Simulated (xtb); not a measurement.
# C2H8NOSi− (SMILES CN[SiH-]OC): GFN2-xTB

Wanted: a geometry optimisation of C2H8NOSi−. 

The calculation is run with xtb 6.7.1.

5 further runs of the same task are left out: 2 that didn't finish, 3 set aside as unsound or not needed.

## (1) Starting point

The species is C2H8NOSi− (13 atoms), meant as a singlet with charge -1. As SMILES, `CN[SiH-]OC`. The shape is that of a GFN2-xTB optimisation. This is one conformer, not always the lowest. The run starts from this shape.

Bond lengths: C1–N2 1.420 Å, N2–Si3 1.785 Å, Si3–O4 1.771 Å, O4–C5 1.350 Å, C1–H6 1.115 Å, C1–H7 1.092 Å, C1–H8 1.107 Å, N2–H9 1.019 Å, Si3–H10 1.507 Å, C5–H11 1.109 Å, C5–H12 1.105 Å, C5–H13 1.108 Å. Some angles: C1–N2–Si3 119.8°, N2–Si3–O4 103.4°, Si3–O4–C5 117.2°, C1–N2–H9 110.3°, Si3–N2–H9 115.5°, N2–C1–H6 115.3°, N2–C1–H7 108.1°, N2–C1–H8 111.8°, N2–Si3–H10 96.9°, O4–Si3–H10 90.5°.

## (2) A structure relaxation at GFN2-xTB

The input, .CHRG:

```
-1
```

The input, .UHF:

```
0
```

The input, coord:

```
$coord
     -1.903974659605     -0.211195791688      3.018610716955  c
      0.629618950203      0.532392541091      2.539678527930  n
      1.314266725155      2.589491708575     -0.044937687244  si
      2.227174518700      0.490554004692     -2.487408703322  o
      0.367476142195     -0.778982903093     -3.687592662333  c
     -2.653515629677     -1.719764156977      1.752909953203  h
     -3.113758427330      1.443070457809      2.771925868646  h
     -2.151188631229     -0.916158122480      4.972870988736  h
      1.815913422198     -0.971319228058      2.740820976635  h
      4.046867393147      3.058030403914      0.606696572311  h
     -0.670342548188     -2.090660703457     -2.426446138542  h
      1.160896552880     -1.925857688129     -5.241911297099  h
     -1.069452705709      0.500361683278     -4.515217115875  h
$end
```

Started as:

```
$ xtb coord --opt vtight --gfn 2 | tee coord.out
```

Output:

```text
* xtb version 6.7.1
   ID    Z sym.   atoms
    1    6 c      1, 5
    2    7 n      2
    3   14 si     3
    4    8 o      4
    5    1 h      6-13

           -------------------------------------------------
          |                Calculation Setup                |
           -------------------------------------------------

          program call               : xtb coord --opt vtight --gfn 2
          coordinate file            : coord
          omp threads                :                     1

           -------------------------------------------------
          |                 G F N 2 - x T B                 |
           -------------------------------------------------

      * Hamiltonian:
        H0-scaling (s, p, d)           1.850000    2.230000    2.230000
        zeta-weighting                 0.500000
      * Dispersion:
        s8                             2.700000
        a1                             0.520000
        a2                             5.000000
        s9                             5.000000
      * Repulsion:
        kExp                           1.500000    1.000000
        rExp                           1.000000
      * Coulomb:
        alpha                          2.000000
        third order                    shell-resolved
        anisotropic                    true
        a3                             3.000000
        a5                             4.000000
        cn-shift                       1.200000
        cn-exp                         4.000000
        max-rad                        5.000000

          ...................................................
          :                      SETUP                      :
          :.................................................:
          :  # basis functions                  34          :
          :  # atomic orbitals                  33          :
          :  # shells                           19          :
          :  # electrons                        32          :
          :  max. iterations                   250          :
          :  Hamiltonian                  GFN2-xTB          :
          :  restarted?                      false          :
          :  GBSA solvation                  false          :
          :  PC potential                    false          :
          :  electronic temp.          300.0000000     K    :
          :  accuracy                    1.0000000          :
          :  -> integral cutoff          0.2500000E+02      :
          :  -> integral neglect         0.1000000E-07      :
          :  -> SCF convergence          0.1000000E-05 Eh   :
          :  -> wf. convergence          0.1000000E-03 e    :
          :  Broyden damping             0.4000000          :
          :  net charge                         -1          :
          :  unpaired electrons                  0          :
          ...................................................

 iter      E             dE          RMSdq      gap      omega  full diag
   1    -17.2811411 -0.172811E+02  0.817E+00    3.65       0.0  T
   2    -17.3892075 -0.108066E+00  0.638E+00    3.92       1.0  T
   3    -17.3926488 -0.344131E-02  0.348E+00    3.96       1.0  T
[... 7 lines of this table left out ...]
  11    -17.3938029 -0.551196E-09  0.339E-04    4.06      81.8  T

   *** convergence criteria satisfied after 11 iterations ***

         #    Occupation            Energy/Eh            Energy/eV
      -------------------------------------------------------------
         1        2.0000           -0.4929465             -13.4138
       ...           ...                  ...                  ...
        10        2.0000           -0.3043221              -8.2810
        11        2.0000           -0.2796161              -7.6087
        12        2.0000           -0.2202709              -5.9939
[... 8 lines of this table left out ...]
        21                          0.2486272               6.7655
       ...                                ...                  ...
        33                          0.8600788              23.4039
      -------------------------------------------------------------
                  HL-Gap            0.1491224 Eh            4.0578 eV
             Fermi-level           -0.0041267 Eh           -0.1123 eV

 SCC (total)                   0 d,  0 h,  0 min,  0.011 sec
 SCC setup                      ...        0 min,  0.000 sec (  1.107%)
 Dispersion                     ...        0 min,  0.000 sec (  0.801%)
 classical contributions        ...        0 min,  0.000 sec (  0.237%)
 integral evaluation            ...        0 min,  0.002 sec ( 15.525%)
 iterations                     ...        0 min,  0.005 sec ( 48.016%)
 molecular gradient             ...        0 min,  0.004 sec ( 32.868%)
 printout                       ...        0 min,  0.000 sec (  1.346%)

[... 3 lines left out ...]
         :: total energy             -17.240585906729 Eh    ::
[... 39 lines left out ...]
          :   energy convergence         0.1000000E-06 Eh   :
          :   grad. convergence          0.2000000E-03 Eh/α :
[... 26 lines left out ...]
 * total energy  :   -17.2405859 Eh     change       -0.7978684E-10 Eh
[... 16 lines left out ...]
 * total energy  :   -17.2405875 Eh     change       -0.1560257E-05 Eh
[... 16 lines left out ...]
 * total energy  :   -17.2405882 Eh     change       -0.6911184E-06 Eh
[... 15 lines left out ...]
 * total energy  :   -17.2405885 Eh     change       -0.3855504E-06 Eh
[... 16 lines left out ...]
 * total energy  :   -17.2405887 Eh     change       -0.1819822E-06 Eh
[... 15 lines left out ...]
 * total energy  :   -17.2405889 Eh     change       -0.1535919E-06 Eh
[... 15 lines left out ...]
 * total energy  :   -17.2405890 Eh     change       -0.1277736E-06 Eh
[... 15 lines left out ...]
 * total energy  :   -17.2405891 Eh     change       -0.1116309E-06 Eh
[... 15 lines left out ...]
 * total energy  :   -17.2405892 Eh     change       -0.9650084E-07 Eh
[... 4 lines left out ...]
   *** GEOMETRY OPTIMIZATION CONVERGED AFTER 9 ITERATIONS ***
[... 2 lines left out ...]
 total energy gain   :        -0.0000033 Eh       -0.0021 kcal/mol
[... 15 lines left out ...]
 final structure:
[... 39 lines left out ...]
          |                Final Singlepoint                |
[... 18 lines left out ...]
          :  -> SCF convergence          0.1000000E-05 Eh   :
          :  -> wf. convergence          0.1000000E-03 e    :
[... 10 lines left out ...]
   *** convergence criteria satisfied after 3 iterations ***
[... 25 lines left out ...]
         :::::::::::::::::::::::::::::::::::::::::::::::::::::
         ::                     SUMMARY                     ::
         :::::::::::::::::::::::::::::::::::::::::::::::::::::
         :: total energy             -17.240589215219 Eh    ::
         :: gradient norm              0.000046607418 Eh/a0 ::
         :: HOMO-LUMO gap              4.056664453253 eV    ::
         ::.................................................::
         :: SCC energy               -17.394068144898 Eh    ::
         :: -> isotropic ES            0.164434286958 Eh    ::
         :: -> anisotropic ES         -0.010667109321 Eh    ::
         :: -> anisotropic XC         -0.008192266059 Eh    ::
         :: -> dispersion             -0.009710252330 Eh    ::
         :: repulsion energy           0.153478929679 Eh    ::
         :: add. restraining           0.000000000000 Eh    ::
         :: total charge              -1.000000000000 e     ::
         :::::::::::::::::::::::::::::::::::::::::::::::::::::

           -------------------------------------------------
          |                Property Printout                |
           -------------------------------------------------

    * Orbital Energies and Occupations

         #    Occupation            Energy/Eh            Energy/eV
      -------------------------------------------------------------
         1        2.0000           -0.4930283             -13.4160
       ...           ...                  ...                  ...
         4        2.0000           -0.4058171             -11.0428
         5        2.0000           -0.3727040             -10.1418
         6        2.0000           -0.3462121              -9.4209
[... 20 lines of this table left out ...]
        27                          0.3580684               9.7435
       ...                                ...                  ...
        33                          0.8610195              23.4295
      -------------------------------------------------------------
                  HL-Gap            0.1490797 Eh            4.0567 eV
             Fermi-level           -0.0039371 Eh           -0.1071 eV

     #   Z          covCN         q      C6AA      α(0)
     1   6 c        3.712     0.040    20.030     6.396
     2   7 n        2.586    -0.430    31.229     8.299
     3  14 si       2.607     0.218   188.239    30.118
[... 9 lines of this table left out ...]
    13   1 h        0.922    -0.049     4.061     3.151

 Mol. C6AA /au·bohr⁶  :       2445.447710
 Mol. C8AA /au·bohr⁸  :      71055.318958
 Mol. α(0) /au        :         84.411846

Wiberg/Mayer (AO) data.
largest (>0.10) Wiberg bond orders for each atom

 ---------------------------------------------------------------------------
     #   Z sym  total        # sym  WBO       # sym  WBO       # sym  WBO
 ---------------------------------------------------------------------------
     1   6 c    3.996 --     2 n    1.088     7 h    0.991     8 h    0.974
                             6 h    0.965
     2   7 n    3.004 --     1 c    1.088     9 h    0.979     3 si   0.842
     3  14 si   2.431 --    10 h    0.879     2 n    0.842     4 o    0.742
     4   8 o    1.951 --     5 c    1.093     3 si   0.742
     5   6 c    3.988 --     4 o    1.093    13 h    0.974    11 h    0.973
                            12 h    0.972
     6   1 h    0.997 --     1 c    0.965
     7   1 h    1.000 --     1 c    0.991
     8   1 h    0.998 --     1 c    0.974
[... 4 lines of this table left out ...]
    13   1 h    0.998 --     5 c    0.974
 ---------------------------------------------------------------------------

Topologies differ in total number of bonds
Writing topology from bond orders to xtbtopo.mol

molecular dipole:
                 x           y           z       tot (Debye)
 q only:       -1.693      -0.503       0.120
   full:       -1.451      -2.194       0.087       6.689
molecular quadrupole (traceless):
                xx          xy          yy          xz          yz          zz
 q only:       -2.192      -4.993       5.616       3.532      -0.817      -3.424
  q+dip:        2.189      -6.870      -1.887       3.626      -1.701      -0.301
   full:        0.886      -4.215      -1.918       2.950      -0.702       1.032

           -------------------------------------------------
          |                Geometry Summary                 |
           -------------------------------------------------

      molecular mass/u    :       90.1766046
   center of mass at/Å    :        0.3528832       0.4312442      -0.0760695
  moments of inertia/u·Å² :        0.8144871E+02   0.1881026E+03   0.2404023E+03
rotational constants/cm⁻¹ :        0.2069724E+00   0.8961937E-01   0.7012260E-01

 * 11 selected distances

     #   Z          #   Z                                           value/Å
     1   6 c        2   7 n                                       1.4196596
     2   7 n        3  14 si                                      1.7852402 (max)
     4   8 o        5   6 c                                       1.3503292
     1   6 c        6   1 h                                       1.1151820
     1   6 c        7   1 h                                       1.0921966
     1   6 c        8   1 h                                       1.1071843
     2   7 n        9   1 h                                       1.0190031 (min)
     3  14 si      10   1 h                                       1.5066537
     5   6 c       11   1 h                                       1.1079874
     5   6 c       12   1 h                                       1.1046483
     5   6 c       13   1 h                                       1.1077919

 * 6 distinct bonds (by element types)

   Z      Z             #   av. dist./Å        max./Å        min./Å
   1 H    6 C           6     1.1058317     1.1151820     1.0921966
   1 H    7 N           1     1.0190031     1.0190031     1.0190031
   6 C    7 N           1     1.4196596     1.4196596     1.4196596
   6 C    8 O           1     1.3503292     1.3503292     1.3503292
   1 H   14 Si          1     1.5066537     1.5066537     1.5066537
   7 N   14 Si          1     1.7852402     1.7852402     1.7852402

optimized geometry written to: xtbopt.coord

           -------------------------------------------------
          | TOTAL ENERGY              -17.240589215219 Eh   |
          | GRADIENT NORM               0.000046607418 Eh/α |
          | HOMO-LUMO GAP               4.056664453253 eV   |
           -------------------------------------------------

------------------------------------------------------------------------
------------------------------------------------------------------------
 total:
 * wall-time:     0 d,  0 h,  0 min,  0.117 sec
 *  cpu-time:     0 d,  0 h,  0 min,  0.116 sec
 * ratio c/w:     0.999 speedup
 SCF:
 * wall-time:     0 d,  0 h,  0 min,  0.011 sec
 *  cpu-time:     0 d,  0 h,  0 min,  0.011 sec
 * ratio c/w:     1.000 speedup
 ANC optimizer:
 * wall-time:     0 d,  0 h,  0 min,  0.089 sec
 *  cpu-time:     0 d,  0 h,  0 min,  0.089 sec
 * ratio c/w:     0.998 speedup
```

Standard error:

```text
normal termination of xtb
```

It took 0.15 s on 1 thread of Intel Xeon at 2.70GHz, shared host.

The path in brief:

```tsv
step	energy from the first frame kept (eV)
0	0.0000
1	0.0000
2	-0.0001
3	-0.0001
4	-0.0001
5	-0.0001
6	-0.0001
7	-0.0001
8	-0.0001
```

After the run. Bond lengths: C1–N2 1.420 Å, N2–Si3 1.785 Å, Si3–O4 1.770 Å, O4–C5 1.350 Å, C1–H6 1.115 Å, C1–H7 1.092 Å, C1–H8 1.107 Å, N2–H9 1.019 Å, Si3–H10 1.507 Å, C5–H11 1.108 Å, C5–H12 1.105 Å, C5–H13 1.108 Å. Some angles: C1–N2–Si3 119.9°, N2–Si3–O4 103.5°, Si3–O4–C5 117.3°, C1–N2–H9 110.3°, Si3–N2–H9 115.6°, N2–C1–H6 115.3°, N2–C1–H7 108.1°, N2–C1–H8 111.8°, N2–Si3–H10 96.9°, O4–Si3–H10 90.5°.

## (3) What came out

Level: GFN2-xTB.

| quantity | value |
| --- | --- |
| total energy at the end | -17.24059 Eh |
| HOMO energy | -2.14 eV |
| LUMO energy | 1.92 eV |
| HOMO–LUMO gap | 4.06 eV |
| dispersion energy | -25.49 kJ/mol |
| mean polarisability (D4 model) | 84.4 bohr³ |

**Reading.** At the final geometry: Bond lengths: C1–N2 1.420 Å, N2–Si3 1.785 Å, Si3–O4 1.770 Å, O4–C5 1.350 Å, C1–H6 1.115 Å, C1–H7 1.092 Å, C1–H8 1.107 Å, N2–H9 1.019 Å, Si3–H10 1.507 Å, C5–H11 1.108 Å, C5–H12 1.105 Å, C5–H13 1.108 Å. Some angles: C1–N2–Si3 119.9°, N2–Si3–O4 103.5°, Si3–O4–C5 117.3°, C1–N2–H9 110.3°, Si3–N2–H9 115.6°, N2–C1–H6 115.3°, N2–C1–H7 108.1°, N2–C1–H8 111.8°, N2–Si3–H10 96.9°, O4–Si3–H10 90.5°. The optimisation took 9 steps and changed the energy by -0.000 eV. Mulliken charges run from -0.52 on O4 to +0.22 on Si3.
